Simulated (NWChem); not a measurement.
# the pair CH4MgO···GeH4: a chain of runs

Wanted: a single-point energy (singlet CH8GeMgO, r2SCAN/pcseg-1), then the energy (singlet CH4MgO, r2SCAN/pcseg-1), then a single-point energy (singlet GeH4, r2SCAN/pcseg-1), then the energy (singlet CH4MgO, r2SCAN/pcseg-1), then a single-point energy (singlet GeH4, r2SCAN/pcseg-1) of CH8GeMgO and its partners. 

The calculation is run with NWChem 7.3.0.

## Step 1: The molecule

CH8GeMgO has 12 atoms, charge 0, and is taken as a singlet. The two molecules were placed rigidly side by side, at 0.8 times their contact distance; the pair isn't optimised.

Bond lengths: C1–O2 1.376 Å, O2–Mg3 1.763 Å, C1–H4 1.100 Å, C1–H5 1.100 Å, C1–H6 1.100 Å, Mg3–H7 1.690 Å, Ge8–H9 1.534 Å, Ge8–H10 1.534 Å, Ge8–H11 1.534 Å, Ge8–H12 1.534 Å. Some angles: C1–O2–Mg3 180.0°, O2–C1–H4 111.8°, O2–C1–H5 111.8°, O2–C1–H6 111.8°, O2–Mg3–H7 180.0°, H4–C1–H5 107.0°, H4–C1–H6 107.0°, H5–C1–H6 107.0°, H9–Ge8–H10 109.5°, H9–Ge8–H11 109.5°.

## Step 2: The energy at r2SCAN/pcseg-1 (run 1)

ch8gemgo.nw reads:

```
START ch8gemgo
memory 2200 mb
charge 0
GEOMETRY units angstroms noautosym nocenter noautoz
   C     -0.643770     0.961010    -0.082870
   O      0.119530    -0.179390     0.015830
   Mg     1.098530    -1.640090     0.141530
   H     -0.922070     1.177610    -1.124670
   H     -0.110370     1.844010     0.298430
   H     -1.579170     0.877510     0.489730
   H      2.037330    -3.040690     0.262030
   Ge     1.391080     0.460650     2.956710
   H      0.112370     0.005090     3.671290
   H      2.415870     0.934430     3.995320
   H      1.059720     1.615010     2.002180
   H      1.976490    -0.711350     2.158380
END
BASIS spherical bse
   * library pcseg-1
END
DFT
   xc r2scan
   grid fine
   convergence energy 1e-08
   maxiter 100
   mulliken
   print low
END
TASK dft energy
```

The run is started by

```console
$ nwchem ch8gemgo.nw > ch8gemgo.out
```

Standard output:

```text
[...]
 d= 0,ls=0.0,diis     1  -2394.7236317750 -2.69D+03  2.02D-02  8.06D-01     3.6
[...]
 d= 0,ls=0.0,diis    10  -2394.8220822234 -4.86D-09  2.65D-07  1.01D-09    28.1
         Total DFT energy =    -2394.822082223373
      One electron energy =    -3918.171209595005
           Coulomb energy =     1342.938760383692
    Exchange-Corr. energy =     -112.443892466192
 Nuclear repulsion energy =      292.854259454131
[...]
      Total Density - Mulliken Population Analysis
     ---------------------------------------------
    Atom       Charge   Shell Charges
 -----------   ------   -------------------------------------------------------
    1 C    6     5.92   1.99  0.73  0.35  2.07  0.71  0.06
    2 O    8     9.00   2.00  0.87  0.96  2.96  2.21  0.01
    3 Mg  12    10.99   2.00  1.99  0.42  0.08  6.00  0.50
    4 H    1     0.93   0.78  0.13  0.02
    5 H    1     0.93   0.79  0.13  0.02
    6 H    1     0.94   0.79  0.13  0.02
    7 H    1     1.28   0.71  0.56  0.00
    8 Ge  32    32.02   2.00  2.00  2.00  0.99  0.38  6.00  5.98  1.40  1.14  9.98  0.14
    9 H    1     0.98   0.74  0.23  0.01
   10 H    1     0.97   0.74  0.22  0.01
[...]
```

It took 29 s on 1 thread of Intel Xeon 6975P-C (Granite Rapids), shared host; peak memory 0.12 GiB.

## Step 3: CH4MgO: the energy at r2SCAN/pcseg-1 (run 2)

test.nw reads:

```
start test
title "CH4MgO"
memory 2200 mb
charge 0

geometry units angstrom noautosym nocenter noautoz
   C     -0.643770     0.961010    -0.082870
   O      0.119530    -0.179390     0.015830
   Mg     1.098530    -1.640090     0.141530
   H     -0.922070     1.177610    -1.124670
   H     -0.110370     1.844010     0.298430
   H     -1.579170     0.877510     0.489730
   H      2.037330    -3.040690     0.262030
end

basis "ao basis" spherical bse
   * library pcseg-1
end

dft
   xc r2scan
   grid fine
   convergence energy 1e-08
   iterations 100
   mulliken
   noprint "final vectors analysis"
end

task dft energy
```

The run is started by

```console
$ nwchem test.nw > test.out
```

Standard output:

```text
[...]
          Wavefunction type:  closed shell.
          No. of atoms     :     7
          No. of electrons :    30
[...]
          Charge           :     0
          Spin multiplicity:     1
[...]
          AO basis - number of functions:    58
[...]
              XC Information
              --------------
                      r^2SCAN Method XC Functional
               r^2SCAN metaGGA Exchange Functional  1.000
                     r^2SCAN Correlation Potential  1.000
[...]
 d= 0,ls=0.0,diis     1   -315.6008593441 -4.02D+02  2.90D-02  6.98D-01     0.8
[...]
 d= 0,ls=0.0,diis    10   -315.6838833930 -4.57D-10  1.89D-07  3.53D-10     5.8
         Total DFT energy =     -315.683883392980
      One electron energy =     -608.809479622802
           Coulomb energy =      238.843260638157
    Exchange-Corr. energy =      -31.968224969639
 Nuclear repulsion energy =       86.250560561304
[...]
      Total Density - Mulliken Population Analysis
     ---------------------------------------------
    Atom       Charge   Shell Charges
 -----------   ------   -------------------------------------------------------
    1 C    6     5.91   1.99  0.74  0.35  2.07  0.70  0.06
    2 O    8     9.01   2.00  0.87  0.96  2.96  2.22  0.01
    3 Mg  12    10.98   2.00  1.99  0.41  0.08  6.00  0.50
    4 H    1     0.94   0.79  0.13  0.02
    5 H    1     0.94   0.79  0.13  0.02
    6 H    1     0.94   0.79  0.13  0.02
    7 H    1     1.28   0.71  0.56  0.00
[...]
```

Wall time 6.6 s (1 thread of Intel Xeon 6975P-C (Granite Rapids), shared host); peak memory 0.11 GiB.

## Step 4: GeH4: a single-point energy at r2SCAN/pcseg-1 (run 3)

test.nw reads:

```
start test
memory stack 880 mb heap 220 mb global 1100 mb

geometry noautosym nocenter noautoz
  Ge       1.391080       0.460650       2.956710
  H        0.112370       0.005090       3.671290
  H        2.415870       0.934430       3.995320
  H        1.059720       1.615010       2.002180
  H        1.976490      -0.711350       2.158380
end

basis spherical bse
  Ge library pcseg-1
  H library pcseg-1
end

dft
  xc r2scan
  grid fine
  convergence energy 1e-08
  maxiter 100
  mulliken
  print low
end

task dft energy
```

The run is started by

```console
$ nwchem test.nw > test.out
```

Standard output:

```text
[...]
 d= 0,ls=0.0,diis     1  -2079.1176404062 -2.12D+03  9.15D-03  1.13D-01     1.0
[...]
 d= 0,ls=0.0,diis     7  -2079.1330591236 -1.79D-10  7.08D-08  4.97D-12     4.6
         Total DFT energy =    -2079.133059123586
      One electron energy =    -2987.342968763944
           Coulomb energy =      943.249094387110
    Exchange-Corr. energy =      -80.459611037086
 Nuclear repulsion energy =       45.420426290334
[...]
      Total Density - Mulliken Population Analysis
     ---------------------------------------------
    Atom       Charge   Shell Charges
 -----------   ------   -------------------------------------------------------
    1 Ge  32    32.03   2.00  2.00  2.00  0.99  0.39  6.00  5.98  1.42  1.15  9.98  0.12
    2 H    1     0.99   0.74  0.24  0.01
    3 H    1     0.99   0.74  0.24  0.01
    4 H    1     0.99   0.74  0.24  0.01
    5 H    1     0.99   0.74  0.24  0.01
[...]
```

Run time: 5.4 s. Hardware: 1 thread of Intel Xeon 6975P-C (Granite Rapids), shared host; peak memory 0.11 GiB.

## Step 5: CH4MgO among ghost functions: a single-point energy at r2SCAN/pcseg-1 (with ghost functions) (run 4)

ch4mgo.nw reads:

```
start ch4mgo
title "CH4MgO r2SCAN"
memory total 2200 mb
charge 0

geometry units au noautosym nocenter noautoz
  C     -1.21654899     1.81604570    -0.15660160
  O      0.22587896    -0.33899797     0.02991436
  Mg     2.07592084    -3.09932092     0.26745294
  H     -1.74245977     2.22536038    -2.12531828
  H     -0.20856907     3.48467387     0.56395097
  H     -2.98419880     1.65825357     0.92545558
  H      3.84999573    -5.74607133     0.49516494
  bqGe     2.628760     0.870502     5.587372
  bqH      0.212349     0.009619     6.937733
  bqH      4.565333     1.765817     7.550061
  bqH      2.002581     3.051927     3.783572
  bqH      3.735025    -1.344257     4.078747
end

basis spherical bse
  C library pcseg-1
  O library pcseg-1
  Mg library pcseg-1
  H library pcseg-1
  bqGe library Ge pcseg-1
  bqH library H pcseg-1
end

dft
  xc r2scan
  mult 1
  grid fine
  convergence energy 1e-08
  maxiter 100
  mulliken
  noprint "final vectors analysis"
end

task dft energy
```

The run is started by

```console
$ nwchem ch4mgo.nw > ch4mgo.out
```

Standard output:

```text
[...]
          Wavefunction type:  closed shell.
          No. of atoms     :    12
          No. of electrons :    30
[...]
          Charge           :     0
          Spin multiplicity:     1
[...]
          AO basis - number of functions:   105
[...]
              XC Information
              --------------
                      r^2SCAN Method XC Functional
               r^2SCAN metaGGA Exchange Functional  1.000
                     r^2SCAN Correlation Potential  1.000
[...]
 d= 0,ls=0.0,diis     1   -315.6028930744 -4.02D+02  1.64D-02  6.95D-01     3.0
[...]
 d= 0,ls=0.0,diis    10   -315.6864196844 -3.74D-10  1.27D-07  4.28D-10    25.9
         Total DFT energy =     -315.686419684411
      One electron energy =     -608.753365900984
           Coulomb energy =      238.779153342186
    Exchange-Corr. energy =      -31.962761480499
 Nuclear repulsion energy =       86.250554354886
[...]
      Total Density - Mulliken Population Analysis
     ---------------------------------------------
    Atom       Charge   Shell Charges
 -----------   ------   -------------------------------------------------------
    1 C    6     5.91   1.99  0.73  0.35  2.07  0.71  0.06
    2 O    8     9.00   2.00  0.87  0.96  2.96  2.22  0.01
    3 Mg  12    10.98   2.00  1.99  0.41  0.08  6.00  0.49
    4 H    1     0.93   0.79  0.13  0.02
    5 H    1     0.93   0.79  0.13  0.02
    6 H    1     0.94   0.79  0.13  0.02
    7 H    1     1.27   0.71  0.56  0.00
    8 X    0     0.03  -0.00 -0.00  0.00 -0.00  0.01 -0.00  0.00 -0.00  0.02 -0.00  0.00
    9 X    0    -0.00  -0.00 -0.00 -0.00
   10 X    0     0.00  -0.00  0.00 -0.00
[...]
```

Run time: 27 s. Hardware: 1 thread of Intel Xeon 6975P-C (Granite Rapids), shared host; peak memory 0.12 GiB.

## Step 6: GeH4 among ghost functions: the energy at r2SCAN/pcseg-1 (with ghost functions) (run 5)

geh4.nw reads:

```
start geh4
memory total 2200 mb

geometry units angstroms noautosym nocenter noautoz
   Ge     1.391080     0.460650     2.956710
   H      0.112370     0.005090     3.671290
   H      2.415870     0.934430     3.995320
   H      1.059720     1.615010     2.002180
   H      1.976490    -0.711350     2.158380
   bqC     -0.643770     0.961010    -0.082870
   bqO      0.119530    -0.179390     0.015830
   bqMg     1.098530    -1.640090     0.141530
   bqH     -0.922070     1.177610    -1.124670
   bqH     -0.110370     1.844010     0.298430
   bqH     -1.579170     0.877510     0.489730
   bqH      2.037330    -3.040690     0.262030
end

basis spherical bse
   Ge library pcseg-1
   H library pcseg-1
   bqC library C pcseg-1
   bqO library O pcseg-1
   bqMg library Mg pcseg-1
   bqH library H pcseg-1
end

dft
   xc r2scan
   grid fine
   convergence energy 1e-08
   iterations 100
   mulliken
   noprint "final vectors analysis"
end

task dft energy
```

The run is started by

```console
$ nwchem geh4.nw > geh4.out
```

Standard output:

```text
[...]
          Wavefunction type:  closed shell.
          No. of atoms     :    12
          No. of electrons :    36
[...]
          Charge           :     0
          Spin multiplicity:     1
[...]
          AO basis - number of functions:   105
[...]
              XC Information
              --------------
                      r^2SCAN Method XC Functional
               r^2SCAN metaGGA Exchange Functional  1.000
                     r^2SCAN Correlation Potential  1.000
[...]
 d= 0,ls=0.0,diis     1  -2079.1179075181 -2.12D+03  4.11D-03  1.15D-01     3.3
[...]
 d= 0,ls=0.0,diis     7  -2079.1333736089 -2.25D-10  6.46D-08  1.13D-11    19.1
         Total DFT energy =    -2079.133373608856
      One electron energy =    -2987.356824638275
           Coulomb energy =      943.263283325658
    Exchange-Corr. energy =      -80.460258586573
 Nuclear repulsion energy =       45.420426290334
[...]
      Total Density - Mulliken Population Analysis
     ---------------------------------------------
    Atom       Charge   Shell Charges
 -----------   ------   -------------------------------------------------------
    1 Ge  32    32.06   2.00  2.00  2.00  0.99  0.40  6.00  5.98  1.42  1.18  9.98  0.12
    2 H    1     0.99   0.74  0.24  0.01
    3 H    1     0.98   0.74  0.23  0.01
    4 H    1     0.99   0.74  0.24  0.01
    5 H    1     0.99   0.74  0.24  0.01
    6 X    0    -0.00   0.00  0.00 -0.00  0.00 -0.00 -0.00
    7 X    0    -0.00   0.00  0.00 -0.00  0.00 -0.00 -0.00
    8 X    0    -0.00  -0.00 -0.00 -0.00 -0.00 -0.00 -0.00
    9 X    0    -0.00  -0.00 -0.00  0.00
   10 X    0     0.00   0.00  0.00  0.00
[...]
```

Wall time 20 s (1 thread of Intel Xeon 6975P-C (Granite Rapids), shared host); peak memory 0.12 GiB.

## Step 7: Summary of results

```
                                                                                                                  quantity           value
                                                                                       run 1, r2SCAN/pcseg-1: total energy  -2394.82208 Eh
                                                                                                      CH4MgO: total energy   -315.68388 Eh
                                                                                                     CH4MgO: dipole moment          0.08 D
                                                                                                        GeH4: total energy  -2079.13306 Eh
                                                                                CH4MgO among ghost functions: total energy   -315.68642 Eh
                                                                               CH4MgO among ghost functions: dipole moment          0.15 D
                                                                                  GeH4 among ghost functions: total energy  -2079.13337 Eh
                                                                                 GeH4 among ghost functions: dipole moment          0.03 D
              interaction energy of the rigid parts CH4MgO and GeH4 (parts in their own basis; closest atoms 2.08 Å apart)       -0.140 eV
interaction energy of the rigid parts CH4MgO and GeH4 (parts in the whole basis, counterpoise; closest atoms 2.08 Å apart)       -0.062 eV
```

**Reading.** The interaction energy of the rigid parts CH4MgO and GeH4 (parts in their own basis; closest atoms 2.08 Å apart) is −0.14 eV (−13.5 kJ/mol): the parts attract. Without counterpoise this holds the superposition error of the basis. The interaction energy of the rigid parts CH4MgO and GeH4 (parts in the whole basis, counterpoise; closest atoms 2.08 Å apart) is −0.06 eV (−1.4 kcal/mol): the parts attract. The basis-set superposition error is 7.5 kJ/mol. Mulliken charges (run 1, r2SCAN/pcseg-1) run from -1.00 on O2 to +1.01 on Mg3. Mulliken charges (CH4MgO) run from -1.01 on O2 to +1.02 on Mg3.
